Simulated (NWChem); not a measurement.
|  | SMILES | formula | geometry optimised at |
|---|---|---|---|
| A | BrBr | Br2 | PBE0/def2-SVP |
| B | c1c[nH]cn1 | C3H4N2 | B3LYP/6-31G* (spherical d) |
| C | BN | BNH4 | PBE0/def2-SVP |
| D | [Si](Cl)Cl | SiCl2, singlet | PBE0-D3(BJ)/def2-TZVP |

**Question.** Rank by dipole moment, lowest first, as NWChem gives it at PBE/def2-TZVP.

**Answer.** A (0.00 D), D (0.75 D), C (2.10 D), B (3.68 D)
